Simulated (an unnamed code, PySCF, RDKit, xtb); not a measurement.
# BNH4S2: from the formula to a structure

Given the formula BNH4S2 and nothing else, which arrangement of the atoms is the most stable in the gas at 298.15 K, and what are its properties?

Plan: many cheap relaxations first (GFN2-xTB), then density-functional screening, relaxation at B3LYP-D3(BJ)/6-311G**, vibrations and a final energy. The numbers are computed, not measured.

7 further runs of the same task are left out: 7 set aside as unsound or not needed.

**1. Drawing up candidates**

All bonding patterns within simple valence rules are listed by program: one Lewis structure each, at most two rings and one unusual centre or charged pair. O–O, O–halogen and N–halogen bonds and N–N–N chains are not drawn. That gives 67 candidates.

c010 N=[S+][BH2-]S; c019 B/N=[SH]/S; c023 N/B=[SH]\S; c045 [S-][NH2+]BS; c066 B#[S@H](N)S; c085 B[S@](=N)S; c092 N=[B-](S)[SH2+]; c095 BS[NH2+][S-]; c096 N[B-](=S)[SH2+]; c101 B[S@](N)=S; c117 [BH2-]1NS[SH+]1; c121 B=[S@](N)S; c145 BSSN; c170 SBNS; c185 NSBS; c206 N[SH+][BH-]=S; c207 BNSS; c209 N=[SH]BS; c226 N[BH2-][S+]=S; c241 N[S@+]1[BH2-]S1; c244 [NH3+][B-](=S)S; c258 B=[SH]NS; c290 S[N@@H+]1[BH2-]S1; c292 [BH3-][NH+]1SS1; c301 S/N=[BH-]/[SH2+]; c338 [NH3+][BH-]1SS1; c382 N[S@@H]1BS1; c426 S[B@@H-]1N[SH+]1; c430 [BH3-][N+](=S)S; c456 B[S@H](=N)=S; c475 B=[S@H](=N)S; c489 S=N[BH2-][SH2+]; c497 NBSS; c508 S[S@@H]1BN1; c528 B[S@@H]1NS1; c544 N/B=[SH]/S; c549 B/[SH]=N\S; c552 BN[SH]=S; c566 S=[NH+][BH2-]S; c567 S[B@@H-]1[NH2+]S1; and 27 more.

Candidates are built by distance geometry, with a force field where one applies, in up to four conformers (letters a to d). 6 starts with atoms placed at random are added, to find patterns that the rules miss.

**2. First filter: tight binding**

All 93 starts are relaxed the same way. One of them, c207a (enumerated, embedded by distance geometry and UFF), in full:

start.xyz reads:

```xyz
8
c207a
B     -1.837968    -0.469924    -1.497578
N     -0.487994    -1.211952    -1.475719
S     -0.399371    -2.181866    -0.091686
S      1.320017    -3.230881    -0.811407
H     -2.611839    -0.667977    -2.367080
H     -2.119488     0.238848    -0.580106
H      0.213504    -0.408884    -1.437750
H      2.177924    -2.301862    -0.198961
```

On the command line:

```bash
xtb start.xyz --gfn 2 --opt
```

What it wrote (excerpt; [...] marks lines left out):

```text
* xtb version 6.7.1
[...]
          :  # basis functions                  32          :
[...]
          :  # electrons                        24          :
[...]
          :  Hamiltonian                  GFN2-xTB          :
[...]
          :  net charge                          0          :
          :  unpaired electrons                  0          :
[...]
   *** convergence criteria satisfied after 12 iterations ***
[...]
   *** GEOMETRY OPTIMIZATION CONVERGED AFTER 31 ITERATIONS ***
[...]
   *** convergence criteria satisfied after 3 iterations ***
[...]
         ::                     SUMMARY                     ::
         :::::::::::::::::::::::::::::::::::::::::::::::::::::
         :: total energy             -12.717054743903 Eh    ::
         :: gradient norm              0.000397916216 Eh/a0 ::
         :: HOMO-LUMO gap              3.404347151219 eV    ::
         ::.................................................::
         :: SCC energy               -12.802085876904 Eh    ::
         :: -> isotropic ES            0.027580092820 Eh    ::
         :: -> anisotropic ES          0.003649594507 Eh    ::
         :: -> anisotropic XC          0.008057963009 Eh    ::
         :: -> dispersion             -0.005130248048 Eh    ::
         :: repulsion energy           0.085031133001 Eh    ::
         :: add. restraining           0.000000000000 Eh    ::
         :: total charge              -0.000000000000 e     ::
         :::::::::::::::::::::::::::::::::::::::::::::::::::::
[...]
        12        2.0000           -0.3857688             -10.4973 (HOMO)
        13                         -0.2606613              -7.0930 (LUMO)
[...]
          | TOTAL ENERGY              -12.717054743903 Eh   |
          | GRADIENT NORM               0.000397916216 Eh/α |
          | HOMO-LUMO GAP               3.404347151219 eV   |
           -------------------------------------------------
[...]
```

**3. What the search left**

90 of the 93 relaxations converged; 23 ended on a minimum already found. 67 distinct structures remain, the lowest 22 here:

```tsv
label	start	SMILES after	spin	energy (kcal/mol)	note
c989a	drawn	NB(S)S	singlet	0.0	
c639a	drawn	NBSS	singlet	3.1	bonds changed
c209a	drawn	SBNS	singlet	18.1	bonds changed
c103	random and drawn	SBNS	singlet	18.2	
c338a	drawn	[NH3+][BH-]1SS1	singlet	18.8	
c117a	drawn	BNSS	singlet	20.4	bonds changed
c096a	drawn	NB=S.S	singlet	23.6	fell apart
c639b	drawn	NB[SH]=S	singlet	27.5	
c244a	drawn	[NH3+][B-](=S)S	singlet	27.6	
c185b	drawn	NSBS	singlet	29.3	
c145b	drawn	N[S@+]1[BH2-]S1	singlet	29.4	bonds changed
c145a	drawn	N[S@+]1[BH2-]S1	singlet	29.6	bonds changed
c045a	drawn	S[B@@H-]1[NH2+]S1	singlet	32.0	bonds changed
c226b	drawn	BN.[S][S]	singlet	33.3	fell apart
c226a	drawn	BN.[S][S]	singlet	33.5	fell apart
c868a	drawn	[BH2-]1[NH2+]SS1	singlet	34.4	
c092a	drawn	S.[H]/N=B/S	singlet	34.7	fell apart
c995a	drawn	S[S@+]1[BH2-]N1	singlet	35.3	
c825a	drawn	SS.[H]/B=N/[H]	singlet	37.1	fell apart
c508a	drawn	SS.[H]/B=N/[H]	singlet	37.3	fell apart
c552b	drawn	BN[SH]=S	singlet	38.2	
c552a	drawn	BN[SH]=S	singlet	39.5
```

**4. Single points on the low minima**

A choice of the minima (the low ones first, few conformers of a pattern, up to a cap) and the lowest that fell apart get a single point at r2SCAN-D4/def2-SVP on the tight-binding geometry, and one at HF/STO-3G for comparison. The lowest singlets are also tried as triplets at the same geometry (label ending in t). The first, c989a:

input.yaml reads:

```yaml
crystal:
  periodic: [false, false, false]
  atoms:
    - {symbol: B, position_ang: [0.096387, 0.752310, -0.610442]}
    - {symbol: N, position_ang: [-1.278719, 0.743263, -0.411556]}
    - {symbol: S, position_ang: [0.835457, -0.533381, -1.657985]}
    - {symbol: S, position_ang: [1.156091, 2.019054, 0.153321]}
    - {symbol: H, position_ang: [-1.875847, 0.048788, -0.827412]}
    - {symbol: H, position_ang: [-1.783346, 1.407022, 0.150439]}
    - {symbol: H, position_ang: [2.094691, -0.137225, -1.545477]}
    - {symbol: H, position_ang: [0.193098, 2.699701, 0.761535]}
basis:
  gaussian:
    orbitals: def2-SVP
scf:
  lower_state_search: "off"
hamiltonian:
  xc: r2scan
  dispersion: d4
```

On the command line:

```bash
dft run input.yaml --threads 2 --pin off --max-ram 4350MiB --events-out events.jsonl --progress --plain --runs-dir runs
```

What it wrote (excerpt; [...] marks lines left out):

```text
Warning: RAYON_NUM_THREADS=2 ignored (pool sized by the plan → 2); use --threads N
Functional definition: r2SCAN
  name "r2SCAN"
[...]
968 factors; their error is unknown
[...]
mean field -23893.99968962 eV, -878.0882926590 hartree, gradient 6.2e-6 eV, S^2 0.000000; 0 other end points of the search recorded, 0 dependent functions left out
reference -23893.99969795 eV, -878.0882929649 hartree; 24, 24 occupied and 60, 60 virtual orbitals, 968 factors
Total energy: -23894.04389418 eV, -878.0899171464 hartree
Checks for a lower state left out: stability, starts, cluster_reference, orbital_swaps, neighbouring_geometries, increment
```

Run time: 1.2 s. Hardware: 2 threads of Intel Xeon at 2.70GHz, shared host.

Relative energies in kcal/mol, each column from its lowest structure that stays in one piece:

```tsv
label	SMILES	spin	GFN2-xTB	HF/STO-3G	r2SCAN-D4/def2-SVP
c989a	NB(S)S	singlet	0.0	0.0	0.0
c639a	NBSS	singlet	3.1	20.7	28.6
c096a	NB=S.S	singlet	23.6	59.7	29.4
c338a	[NH3+][BH-]1SS1	singlet	18.8	49.9	36.6
c103	SBNS	singlet	18.2	28.9	39.9
c209a	SBNS	singlet	18.1	28.8	42.2
c117a	BNSS	singlet	20.4	48.6	65.6
c338at	[NH3+][BH-]1SS1	triplet	–	–	95.2
c639at	NBSS	triplet	–	–	113.2
c989at	NB(S)S	triplet	–	–	137.4
```

**5. A second chance for lost patterns**

Some ordinary bonding patterns rearranged or fell apart under GFN2-xTB. Their starts are relaxed at r2SCAN-D4/def2-SVP instead (label ending in r). The first, c095ar:

input.yaml reads:

```yaml
crystal:
  periodic: [false, false, false]
  atoms:
    - {symbol: B, position_ang: [-1.426231, -0.199617, -1.605508]}
    - {symbol: "N", position_ang: [0.199429, -2.051349, -0.642320]}
    - {symbol: S, position_ang: [0.047802, -0.341140, -0.515156]}
    - {symbol: S, position_ang: [1.556898, -2.526213, 0.277187]}
    - {symbol: H, position_ang: [-1.322514, -0.023447, -2.784772]}
    - {symbol: H, position_ang: [-2.520672, -0.288262, -1.130442]}
    - {symbol: H, position_ang: [0.383969, -2.317650, -1.658762]}
    - {symbol: H, position_ang: [-0.646414, -2.529161, -0.279584]}
basis:
  gaussian:
    orbitals: def2-SVP
hamiltonian:
  xc: r2scan
  dispersion: d4
scf:
  lower_state_search: "off"
relax:
  f_tol: 0.01
```

On the command line:

```bash
dft run input.yaml --threads 2 --pin off --max-ram 4350MiB --events-out events.jsonl --progress --plain --runs-dir runs
```

What it wrote (excerpt; [...] marks lines left out):

```text
Warning: RAYON_NUM_THREADS=2 ignored (pool sized by the plan → 2); use --threads N
[...]
Functional definition: r2SCAN
  name "r2SCAN"
[...]
968 factors; their error is unknown
[...]
mean field -23887.50061670 eV, -877.8494561342 hartree, gradient 3.8e-6 eV, S^2 0.000000; 0 other end points of the search recorded, 0 dependent functions left out
[...]
reference -23887.50062536 eV, -877.8494564525 hartree; 24, 24 occupied and 60, 60 virtual orbitals, 968 factors
[...]
Atom 4 at    -1.875147     0.864435    -2.266343 Å, force    -0.000497    -0.002155    -0.000149 eV/Å
Atom 5 at    -2.082186    -1.101122    -1.557073 Å, force     0.001815     0.001300    -0.000482 eV/Å
Atom 6 at     0.252198    -2.635510    -1.422028 Å, force    -0.004578     0.002502     0.001664 eV/Å
Atom 7 at    -0.655429    -2.097440    -0.107637 Å, force     0.003506    -0.000713    -0.004698 eV/Å
Dipole moment:    -0.379673    -0.239685    -0.202803 e Å
Checks for a lower state left out: stability, starts, cluster_reference, orbital_swaps, neighbouring_geometries, increment
```

It took 32 s on 2 threads of Intel Xeon at 2.70GHz, shared host.

Energies at r2SCAN-D4/def2-SVP after that relaxation, from the lowest structure of the screen (which was not relaxed at this level):

```tsv
label	SMILES	spin	energy (kcal/mol)
c095ar	B[S-].[NH2+]=S	singlet	104.9
```

**6. Third filter: density-functional geometries**

3 candidates are relaxed at B3LYP-D3(BJ)/6-311G** (chosen among the lowest in one piece). The first, c989a:

input.yaml reads:

```yaml
crystal:
  periodic: [false, false, false]
  atoms:
    - {symbol: B, position_ang: [0.096387, 0.752310, -0.610442]}
    - {symbol: N, position_ang: [-1.278719, 0.743263, -0.411556]}
    - {symbol: S, position_ang: [0.835457, -0.533381, -1.657985]}
    - {symbol: S, position_ang: [1.156091, 2.019054, 0.153321]}
    - {symbol: H, position_ang: [-1.875847, 0.048788, -0.827412]}
    - {symbol: H, position_ang: [-1.783346, 1.407022, 0.150439]}
    - {symbol: H, position_ang: [2.094691, -0.137225, -1.545477]}
    - {symbol: H, position_ang: [0.193098, 2.699701, 0.761535]}
basis:
  gaussian:
    orbitals: 6-311G_st__st_-spherical.json
hamiltonian:
  xc: {name: B3LYP}
  dispersion: d3bj
relax:
  f_tol: 0.003
scf:
  lower_state_search: "off"
total_charge: 0
```

The basis set 6-311G** is read from a file made from the Basis Set Exchange's data (not shown).

On the command line:

```bash
dft run input.yaml --threads 2 --pin off --max-ram 4350MiB --events-out events.jsonl --progress --plain --runs-dir runs
```

What it wrote (excerpt; [...] marks lines left out):

```text
Warning: RAYON_NUM_THREADS=2 ignored (pool sized by the plan → 2); use --threads N
[...]
Functional definition: B3LYP
  name "B3LYP"
[...]
996 factors; their error is unknown
[...]
mean field -23907.24047966 eV, -878.5748827179 hartree, gradient 6.9e-6 eV, S^2 0.000000; 0 other end points of the search recorded, 0 dependent functions left out
[...]
reference -23907.24071995 eV, -878.5748915485 hartree; 24, 24 occupied and 88, 88 virtual orbitals, 996 factors
[...]
Atom 4 at    -1.896752     0.033579    -0.834252 Å, force     0.000100    -0.000084     0.000027 eV/Å
Atom 5 at    -1.798984     1.405334     0.143802 Å, force    -0.000080     0.000079    -0.000061 eV/Å
Atom 6 at     2.117128    -0.132348    -1.553817 Å, force    -0.000107    -0.000018    -0.000002 eV/Å
Atom 7 at     0.219822     2.727327     0.789495 Å, force     0.000086     0.000068     0.000042 eV/Å
Dipole moment:    -0.500893     0.149089     0.180166 e Å
Checks for a lower state left out: stability, starts, cluster_reference, orbital_swaps, neighbouring_geometries, increment
```

It took 12 s on 2 threads of Intel Xeon at 2.70GHz, shared host.

Energy change by step (eV): 0.0000, -0.0239, -0.0290, -0.0291, -0.0292, -0.0292, -0.0292.

After the run. Bond lengths: B1–N2 1.397 Å, B1–S3 1.841 Å, B1–S4 1.838 Å, N2–H5 1.008 Å, N2–H6 1.006 Å, S3–H7 1.346 Å, S4–H8 1.349 Å. Angles: N2–B1–S3 118.3°, N2–B1–S4 123.2°, S3–B1–S4 118.5°, B1–N2–H5 122.6°, B1–N2–H6 123.5°, B1–S3–H7 97.3°, B1–S4–H8 97.5°, H5–N2–H6 113.8°.

**7. Ranking at B3LYP-D3(BJ)/6-311G****

```tsv
label	spin	r2SCAN-D4/def2-SVP (kcal/mol)	B3LYP-D3(BJ)/6-311G**, relaxed (kcal/mol)	time
c989a	singlet	0.0	0.0	12 s
c639a	singlet	28.6	24.5	14 s
c338a	singlet	36.6	34.2	11 s
```

c989a: Bond lengths: B1–N2 1.397 Å, B1–S3 1.841 Å, B1–S4 1.838 Å, N2–H5 1.008 Å, N2–H6 1.006 Å, S3–H7 1.346 Å, S4–H8 1.349 Å. Angles: N2–B1–S3 118.3°, N2–B1–S4 123.2°, S3–B1–S4 118.5°, B1–N2–H5 122.6°, B1–N2–H6 123.5°, B1–S3–H7 97.3°, B1–S4–H8 97.5°, H5–N2–H6 113.8°.

c639a: Bond lengths: B1–N2 1.391 Å, B1–S4 1.840 Å, S3–S4 2.121 Å, N2–H5 1.008 Å, N2–H6 1.007 Å, B1–H7 1.186 Å, S3–H8 1.351 Å. Angles: N2–B1–S4 118.8°, B1–S4–S3 102.9°, B1–N2–H5 124.4°, B1–N2–H6 121.7°, N2–B1–H7 121.4°, S4–B1–H7 119.8°, S4–S3–H8 97.5°, H5–N2–H6 113.9°.

c338a: Bond lengths: B1–N2 1.619 Å, B1–S3 1.872 Å, B1–S4 1.872 Å, S3–S4 2.174 Å, N2–H5 1.021 Å, N2–H6 1.020 Å, N2–H7 1.020 Å, B1–H8 1.188 Å. Some angles: N2–B1–S3 110.9°, N2–B1–S4 110.9°, S3–B1–S4 71.0°, B1–S3–S4 54.5°, B1–S4–S3 54.5°, B1–N2–H5 107.9°, B1–N2–H6 111.7°, B1–N2–H7 111.7°, N2–B1–H8 110.5°, S3–B1–H8 124.1°.

**8. Vibrations and thermal terms**

The lowest few in one piece go on as finalists. Harmonic vibrations at B3LYP-D3(BJ)/6-311G** test each finalist and give the zero-point energy and the thermal terms. The first, c989a:

input.yaml reads:

```yaml
crystal:
  periodic: [false, false, false]
  atoms:
    - symbol: B
      position_ang: [0.081200, 0.756138, -0.605342]
    - symbol: "N"
      position_ang: [-1.303099, 0.732745, -0.416897]
    - symbol: S
      position_ang: [0.841384, -0.549092, -1.658007]
    - symbol: S
      position_ang: [1.177113, 2.025849, 0.147441]
    - symbol: H
      position_ang: [-1.896752, 0.033579, -0.834252]
    - symbol: H
      position_ang: [-1.798984, 1.405334, 0.143802]
    - symbol: H
      position_ang: [2.117128, -0.132348, -1.553817]
    - symbol: H
      position_ang: [0.219822, 2.727327, 0.789495]
basis:
  gaussian: {orbitals: 6-311G_st__st_-spherical.json}
magnetization: {spin_polarized: false}
hamiltonian: {xc: {name: B3LYP}, dispersion: d3bj}
scf: {lower_state_search: off}
phonons: {}
```

The basis set 6-311G** is read from a file made from the Basis Set Exchange's data (not shown).

On the command line:

```bash
dft run input.yaml --threads 2 --pin off --max-ram 4350MiB --events-out events.jsonl --progress --plain --runs-dir runs
```

What it wrote (excerpt; [...] marks lines left out):

```text
Warning: RAYON_NUM_THREADS=2 ignored (pool sized by the plan → 2); use --threads N
Functional definition: B3LYP
  name "B3LYP"
[...]
996 factors; their error is unknown
[...]
mean field -23907.27285488 eV, -878.5760724854 hartree, gradient 6.7e-6 eV, S^2 0.000000; 0 other end points of the search recorded, 0 dependent functions left out
[...]
reference -23907.27309695 eV, -878.5760813813 hartree; 24, 24 occupied and 88, 88 virtual orbitals, 996 factors
[...]
Atom 6 at     2.117128    -0.132348    -1.553817 Å, force    -0.000104    -0.000020    -0.000003 eV/Å
Atom 7 at     0.219822     2.727327     0.789495 Å, force     0.000095     0.000062     0.000038 eV/Å
Dipole moment:    -0.500892     0.149089     0.180166 e Å
Vibrations: 38.81 228.46 287.88 310.96 415.29 475.29 511.09 512.42 750.91 825.93 848.99 1099.87 1346.65 1644.51 2658.33 2685.86 3602.54 3697.09 cm⁻¹, zero-point energy 1.360162 eV
Checks for a lower state left out: stability, starts, cluster_reference, orbital_swaps, neighbouring_geometries, increment
```

It took 83 s on 2 threads of Intel Xeon at 2.70GHz, shared host.

**9. Zero-point energy and free-energy terms**

At 298.15 K and 1 atm, ideal gas, rigid rotor and harmonic oscillator:

```tsv
label	SMILES	spin	point group	lowest mode (cm⁻¹)	zero-point (kcal/mol)	G − E (kcal/mol)
c989a	NB(S)S	singlet	Cs	39	31.4	12.1
c639a	NBSS	singlet	C1	87	32.1	12.9
c338a	[NH3+][BH-]1SS1	singlet	Cs	200	35.4	17.4
```

Chiral structures get −RT ln 2 for their mirror image.

**10. Last filter: a higher level**

Single points at CCSD(T)/def2-TZVP on the refined geometries decide the order.

c989a, CCSD(T)/def2-TZVP:

input.yaml, as its differences from that of step 8:

```diff
@@ -5,3 +5,3 @@
       position_ang: [0.081200, 0.756138, -0.605342]
-    - symbol: "N"
+    - symbol: N
       position_ang: [-1.303099, 0.732745, -0.416897]
@@ -20,6 +20,4 @@
 basis:
-  gaussian: {orbitals: 6-311G_st__st_-spherical.json}
-magnetization: {spin_polarized: false}
-hamiltonian: {xc: {name: B3LYP}, dispersion: d3bj}
-scf: {lower_state_search: off}
-phonons: {}
+  gaussian: {orbitals: def2-TZVP}
+correlation: {method: ccsd_t, frozen_orbitals: {H: 0, B: 1, S: 5, "N": 1}}
+magnetization: {spin_polarized: false, initial_magnetization: 0}
```

On the command line:

```bash
dft run input.yaml --threads 2 --pin off --max-ram 4350MiB --events-out events.jsonl --progress --plain --runs-dir runs
```

What it wrote (excerpt; [...] marks lines left out):

```text
Warning: RAYON_NUM_THREADS=2 ignored (pool sized by the plan → 2); use --threads N
Functional definition: HF
  name "HF"
[...]
1041 factors; integrals over basis functions are off by at most 9.5e-4 eV
[...]
mean field -23855.87618150 eV, -876.6872795765 hartree, gradient 2.5e-6 eV, S^2 0.000000; 0 other end points of the search recorded, 0 dependent functions left out
12 core orbitals not correlated: weight in the atoms' cores, before any rotation towards them, 1.000 or more for the frozen orbitals, at most 0.000 for the correlated occupied ones
reference -23855.87618150 eV, -876.6872795765 hartree; 12, 12 occupied and 136, 136 virtual orbitals, 1041 factors
second order -17.67621040 eV of doubles, -0.00000000 eV of singles
cycle   1  -18.45409752 eV  change   -7.8e-1 eV  update   9.3e-2
[...]
cycle   9  -18.98328115 eV  change   -8.4e-7 eV  update   1.2e-5
perturbative correction -0.84597070 eV, -0.0310888496 hartree
Total energy: -23875.70543335 eV, -877.4159911412 hartree
```

Wall time 21 s (2 threads of Intel Xeon at 2.70GHz, shared host); peak memory 1.2 GiB.

**11. c639a at CCSD(T)/def2-TZVP**

input.yaml reads:

```yaml
crystal:
  periodic: [false, false, false]
  atoms:
    - {symbol: B, position_ang: [-0.060183, -0.545219, 0.272366]}
    - {symbol: "N", position_ang: [-0.639904, -1.507425, -0.548002]}
    - {symbol: S, position_ang: [0.256386, 1.602721, 2.489780]}
    - {symbol: S, position_ang: [-1.119352, 0.331088, 1.495330]}
    - {symbol: H, position_ang: [-1.613269, -1.769531, -0.519012]}
    - {symbol: H, position_ang: [-0.101040, -2.016582, -1.229878]}
    - {symbol: H, position_ang: [1.093523, -0.282570, 0.197841]}
    - {symbol: H, position_ang: [0.097266, 2.687316, 1.700146]}
basis:
  gaussian:
    orbitals: def2-TZVP
correlation:
  method: ccsd_t
  frozen_orbitals: {H: 0, B: 1, S: 5, "N": 1}
```

On the command line:

```bash
dft run input.yaml --threads 2 --pin off --max-ram 4350MiB --events-out events.jsonl --progress --plain --runs-dir runs
```

What it wrote (excerpt; [...] marks lines left out):

```text
Warning: RAYON_NUM_THREADS=2 ignored (pool sized by the plan → 2); use --threads N
Functional definition: HF
  name "HF"
[...]
1039 factors; integrals over basis functions are off by at most 1.0e-3 eV
[...]
mean field -23854.86156728 eV, -876.6499931915 hartree, gradient 2.6e-6 eV, S^2 0.000000; 0 other end points of the search recorded, 0 dependent functions left out
12 core orbitals not correlated: weight in the atoms' cores, before any rotation towards them, 1.000 or more for the frozen orbitals, at most 0.000 for the correlated occupied ones
reference -23854.86156728 eV, -876.6499931915 hartree; 12, 12 occupied and 136, 136 virtual orbitals, 1039 factors
second order -17.61370180 eV of doubles, -0.00000000 eV of singles
cycle   1  -18.40948908 eV  change   -8.0e-1 eV  update   9.5e-2
[...]
cycle  10  -18.97045233 eV  change    2.4e-5 eV  update   2.0e-5
perturbative correction -0.85624204 eV, -0.0314663145 hartree
Total energy: -23874.68826164 eV, -877.3786107704 hartree
```

Wall time 23 s (2 threads of Intel Xeon at 2.70GHz, shared host); peak memory 1.2 GiB.

**12. The ranking**

Energies in kcal/mol from c989a; G adds the thermal terms to the CCSD(T)/def2-TZVP energy. The columns left of the relaxed level are at the tight-binding geometries.

```tsv
label	SMILES	spin	GFN2-xTB	HF/STO-3G	r2SCAN-D4/def2-SVP	B3LYP-D3(BJ)/6-311G**	HF/def2-TZVP	MP2/def2-TZVP	CCSD(T)/def2-TZVP	G	share at equilibrium	T1
c989a	NB(S)S	singlet	0.0	0.0	0.0	0.0	0.0	0.0	0.0	0.0	100.0 %	0.012
c639a	NBSS	singlet	3.1	20.7	28.6	24.5	23.4	24.8	23.5	24.3	< 0.1 %	0.013
c338a	[NH3+][BH-]1SS1	singlet	18.8	49.9	36.6	34.2	42.6	29.5	31.3	36.6	< 0.1 %	0.011
```

Lowest found: c989a, `NB(S)S`, a singlet of point group Cs. Bond lengths: B1–N2 1.397 Å, B1–S3 1.841 Å, B1–S4 1.838 Å, N2–H5 1.008 Å, N2–H6 1.006 Å, S3–H7 1.346 Å, S4–H8 1.349 Å. Angles: N2–B1–S3 118.3°, N2–B1–S4 123.2°, S3–B1–S4 118.5°, B1–N2–H5 122.6°, B1–N2–H6 123.5°, B1–S3–H7 97.3°, B1–S4–H8 97.5°, H5–N2–H6 113.8°.

```xyz
8

B     0.0812    0.7561   -0.6053
N    -1.3031    0.7327   -0.4169
S     0.8414   -0.5491   -1.6580
S     1.1771    2.0258    0.1474
H    -1.8968    0.0336   -0.8343
H    -1.7990    1.4053    0.1438
H     2.1171   -0.1323   -1.5538
H     0.2198    2.7273    0.7895
```

(Continued in part 2 of 2.)
